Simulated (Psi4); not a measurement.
# C5H10O2 (SMILES CC1OCCCO1) at B2PLYP/6-31G(d) (density fitting for correlation, spherical functions)

Aim: the energy change on altering one bond length of C5H10O2 at B2PLYP/6-31G* (density fitting for correlation, spherical functions), from 2 runs. Input form: a Python script.

The results are computed with Psi4 1.11.

1 further run of the same task is left out (set aside as unsound or not needed).

### 1 The structure to begin with

The species is C5H10O2 (17 atoms), meant as a singlet with charge 0. As SMILES, `CC1OCCCO1`. The shape is that of a PBE0-D4/def2-TZVP optimisation. This is one conformer, not always the lowest.

Some bond lengths: C1–C2 1.501 Å, C2–O3 1.401 Å, O3–C4 1.412 Å, C4–C5 1.517 Å, C5–C6 1.517 Å, C2–O7 1.401 Å, C6–O7 1.412 Å, C1–H8 1.090 Å, C1–H9 1.091 Å, C1–H10 1.090 Å, C2–H11 1.108 Å, C4–H12 1.091 Å, C4–H13 1.102 Å, C5–H14 1.093 Å, C5–H15 1.094 Å, C6–H16 1.102 Å. Some angles: C1–C2–O3 108.5°, C1–C2–O7 108.5°, O3–C2–O7 111.9°, C2–O3–C4 111.5°, O3–C4–C5 110.5°, C4–C5–C6 108.4°, C5–C6–O7 110.5°, C2–O7–C6 111.5°, C1–C2–H11 111.5°, O3–C2–H11 108.2°.

### 2 The energy at B2PLYP/6-31G(d) (density fitting for correlation, spherical functions)

File c5h10o2.xyz:

```xyz
17
C5H10O2
C      2.393160     0.285520    -0.189430
C      0.965190    -0.175370    -0.171370
O      0.226550     0.627920    -1.050360
C     -1.131110     0.240520    -1.090330
C     -1.736880     0.287950     0.299350
C     -0.856460    -0.519300     1.234040
O      0.485650    -0.088880     1.142420
H      2.992480    -0.332530     0.479290
H      2.442140     1.323010     0.143930
H      2.793960     0.216700    -1.200870
H      0.873680    -1.228060    -0.504680
H     -1.631230     0.922860    -1.779220
H     -1.211510    -0.778950    -1.501460
H     -1.780660     1.324810     0.643470
H     -2.754650    -0.113110     0.288510
H     -0.918450    -1.589730     0.978820
H     -1.151860    -0.403380     2.277870
```

File c5h10o2.py:

```python
import psi4

psi4.set_memory(2200000000)
psi4.set_num_threads(1)
psi4.set_output_file('psi4.out', False)

with open('c5h10o2.xyz') as f:
    atoms = ''.join(f.readlines()[2:])
mol = psi4.geometry('0 1\n' + atoms + 'symmetry c1')

options = {'basis': '6-31G*', 'puream': True, 'e_convergence': 1e-09, 'd_convergence': 1e-08, 'scf_type': 'pk', 'dft_radial_points': 99, 'dft_spherical_points': 590, 'num_frozen_docc': 7}
psi4.set_options(options)

e_tot, wfn = psi4.energy("b2plyp", molecule=mol, return_wfn=True)
print('E =', round(e_tot, 9))
for k, v in sorted(psi4.core.scalar_variables().items()):
    print(f'{k:45s} {v:18.10f}')
```

Command:

```sh
python c5h10o2.py
```

psi4.out:

```text
[...]
  Running in c1 symmetry.
[...]
  Nuclear repulsion =  342.935348020058882
[...]
  Multiplicity = 1
[...]
  Nalpha       = 28
  Nbeta        = 28
[...]
    Number of basis functions: 118
[...]
   @RKS iter   1:  -346.06084261460444   -3.80275e-01   5.45431e-03 ADIIS/DIIS
[...]
   @RKS iter  11:  -346.27173536615391   -7.56017e-12   5.85391e-09 DIIS
[...]
    Orbital Energies [Eh]
    ---------------------
    Doubly Occupied:
       1A    -19.734432     2A    -19.734409     3A    -10.712223
       4A    -10.665130     5A    -10.665125     6A    -10.615086
       7A    -10.598626     8A     -1.220884     9A     -1.145534
      10A     -0.917833    11A     -0.837343    12A     -0.777114
      13A     -0.721405    14A     -0.668384    15A     -0.573232
      16A     -0.573091    17A     -0.559819    18A     -0.522342
      19A     -0.515199    20A     -0.468202    21A     -0.460874
      22A     -0.444762    23A     -0.441524    24A     -0.415145
      25A     -0.383129    26A     -0.381751    27A     -0.331768
      28A     -0.324834
[...]
  @RKS Final Energy:  -346.27173536615391
   => Energetics <=
    Nuclear Repulsion Energy =            342.9353480200588820
    One-Electron Energy =               -1151.0066247012318854
    Two-Electron Energy =                 484.8700054866668552
    DFT Exchange-Correlation Energy =     -23.0704641716477639
    Empirical Dispersion Energy =           0.0000000000000000
    VV10 Nonlocal Energy =                  0.0000000000000000
    Total Energy =                       -346.2717353661539050
[...]
 Multipole Moments:
 ------------------------------------------------------------------------------------
     Multipole            Electronic (a.u.)      Nuclear  (a.u.)        Total (a.u.)
 ------------------------------------------------------------------------------------
 L = 1.  Multiply by 2.5417464519 to convert [e a0] to [Debye]
 Dipole X            :          0.3526800           -0.9324083           -0.5797283
 Dipole Y            :          1.0318730           -1.4779719           -0.4460989
 Dipole Z            :          0.2956575           -0.3729823           -0.0773247
 Magnitude           :                                                    0.7355734
[...]
```

On the terminal:

```text
E = -346.597981381
B2PLYP DOUBLE-HYBRID CORRECTION ENERGY             -0.3262460153
B2PLYP TOTAL ENERGY                              -346.5979813814
CURRENT ENERGY                                   -346.5979813814
CURRENT REFERENCE ENERGY                         -346.2717353662
DD SOLVATION ENERGY                                 0.0000000000
DFT FUNCTIONAL TOTAL ENERGY                      -346.2717353662
DFT TOTAL ENERGY                                 -346.5979813814
DFT VV10 ENERGY                                     0.0000000000
DFT XC ENERGY                                     -23.0704641716
DOUBLE-HYBRID CORRECTION ENERGY                    -0.3262460153
GRID ELECTRONS ALPHA                               28.0000016420
GRID ELECTRONS BETA                                28.0000016420
GRID ELECTRONS TOTAL                               56.0000032840
NUCLEAR REPULSION ENERGY                          342.9353480201
ONE-ELECTRON ENERGY                             -1151.0066247012
PCM POLARIZATION ENERGY                             0.0000000000
PE ENERGY                                           0.0000000000
SCF ITERATION ENERGY                             -346.2717353662
SCF ITERATIONS                                     11.0000000000
SCF TOTAL ENERGY                                 -346.2717353662
TWO-ELECTRON ENERGY                               484.8700054867
XC GRID RADIAL POINTS                              99.0000000000
XC GRID SPHERICAL POINTS                          590.0000000000
XC GRID TOTAL POINTS                           912805.0000000000
```

Wall time 85 s (1 thread of Intel Xeon Platinum 8259CL at 2.50GHz (Skylake/Cascade Lake), shared host); peak memory 0.76 GiB.

### 3 The distorted shape, same level

File c5h10o2.py:

```python
import psi4

psi4.set_memory(2200000000)
psi4.set_num_threads(1)
psi4.set_output_file('run.log', False)

geom = psi4.geometry("""
0 1
C      2.540860     0.227560    -0.711346
C      1.112890    -0.233330    -0.693286
O      0.374250     0.569960    -1.572276
C     -0.983410     0.182560    -1.612246
C     -1.589180     0.229990    -0.222566
C     -0.708760    -0.577260     0.712124
O      0.633350    -0.146840     0.620504
H      3.140180    -0.390490    -0.042626
H      2.589840     1.265050    -0.377986
H      2.941660     0.158740    -1.722786
H      1.021380    -1.286020    -1.026596
H     -1.483530     0.864900    -2.301136
H     -1.063810    -0.836910    -2.023376
H     -1.632960     1.266850     0.121554
H     -2.606950    -0.171070    -0.233406
H     -0.770750    -1.647690     0.456904
H     -1.151860    -0.403380     2.277870
symmetry c1
""")

options = {'basis': '6-31G*', 'puream': True, 'e_convergence': 1e-09, 'd_convergence': 1e-08, 'scf_type': 'pk', 'dft_radial_points': 99, 'dft_spherical_points': 590, 'num_frozen_docc': 7}
psi4.set_options(options)

result, w = psi4.energy('B2PLYP', return_wfn=True)
print(f'total energy {result:.8f} hartree = {result * 27.211386:.5f} eV')
```

Command:

```sh
python c5h10o2.py
```

run.log:

```text
[...]
  Running in c1 symmetry.
[...]
  Nuclear repulsion =  340.719483532466938
[...]
  Multiplicity = 1
[...]
  Nalpha       = 28
  Nbeta        = 28
[...]
    Number of basis functions: 118
[...]
   @RKS iter   1:  -345.96644326676062   -5.00540e-01   5.54856e-03 ADIIS/DIIS
[...]
   @RKS iter  12:  -346.19251497622446   -7.04858e-12   5.05514e-09 DIIS
[...]
    Orbital Energies [Eh]
    ---------------------
    Doubly Occupied:
       1A    -19.745056     2A    -19.741014     3A    -10.720280
       4A    -10.713683     5A    -10.672688     6A    -10.622890
       7A    -10.603407     8A     -1.229019     9A     -1.153161
      10A     -0.921557    11A     -0.843089    12A     -0.769906
      13A     -0.721394    14A     -0.674004    15A     -0.580402
      16A     -0.570437    17A     -0.565104    18A     -0.525268
      19A     -0.504404    20A     -0.470153    21A     -0.458809
      22A     -0.448773    23A     -0.433012    24A     -0.416417
      25A     -0.390460    26A     -0.360823    27A     -0.337744
      28A     -0.319464
[...]
  @RKS Final Energy:  -346.19251497622446
   => Energetics <=
    Nuclear Repulsion Energy =            340.7194835324669384
    One-Electron Energy =               -1146.2579117119005332
    Two-Electron Energy =                 482.3474758331731209
    DFT Exchange-Correlation Energy =     -23.0015626299640097
    Empirical Dispersion Energy =           0.0000000000000000
    VV10 Nonlocal Energy =                  0.0000000000000000
    Total Energy =                       -346.1925149762244587
[...]
 Multipole Moments:
 ------------------------------------------------------------------------------------
     Multipole            Electronic (a.u.)      Nuclear  (a.u.)        Total (a.u.)
 ------------------------------------------------------------------------------------
 L = 1.  Multiply by 2.5417464519 to convert [e a0] to [Debye]
 Dipole X            :          0.5899224           -1.0571865           -0.4672641
 Dipole Y            :          1.0056650           -1.4290068           -0.4233419
 Dipole Z            :         -0.4837536            0.0679368           -0.4158168
 Magnitude           :                                                    0.7552865
[...]
```

Standard output:

```text
total energy -346.52367268 hartree = -9429.38942 eV
```

Wall time 92 s (1 thread of Intel Xeon Platinum 8259CL at 2.50GHz (Skylake/Cascade Lake), shared host); peak memory 0.76 GiB.

### 4 Summary of results

Level: B2PLYP/6-31G* (density fitting for correlation, spherical functions), 7 core orbitals frozen.

| quantity | value |
| --- | --- |
| first shape: total energy | -346.59798 Eh |
| first shape: HOMO energy (SCF part's orbitals) | -8.84 eV |
| first shape: LUMO energy (SCF part's orbitals) | 4.15 eV |
| first shape: HOMO–LUMO gap (SCF part's orbitals) | 12.99 eV |
| distorted shape: total energy | -346.52367 Eh |
| distorted shape: HOMO energy (SCF part's orbitals) | -8.69 eV |
| distorted shape: LUMO energy (SCF part's orbitals) | 1.70 eV |
| distorted shape: HOMO–LUMO gap (SCF part's orbitals) | 10.39 eV |
| energy change with the C6–H17 bond stretched from 1.091 to 1.637 Å | 2.022 eV |

What this shows: With the C6–H17 bond stretched from 1.091 to 1.637 Å the energy rises by 2.02 eV (47 kcal/mol). The first shape isn't relaxed at this level, so the change isn't measured from a minimum.
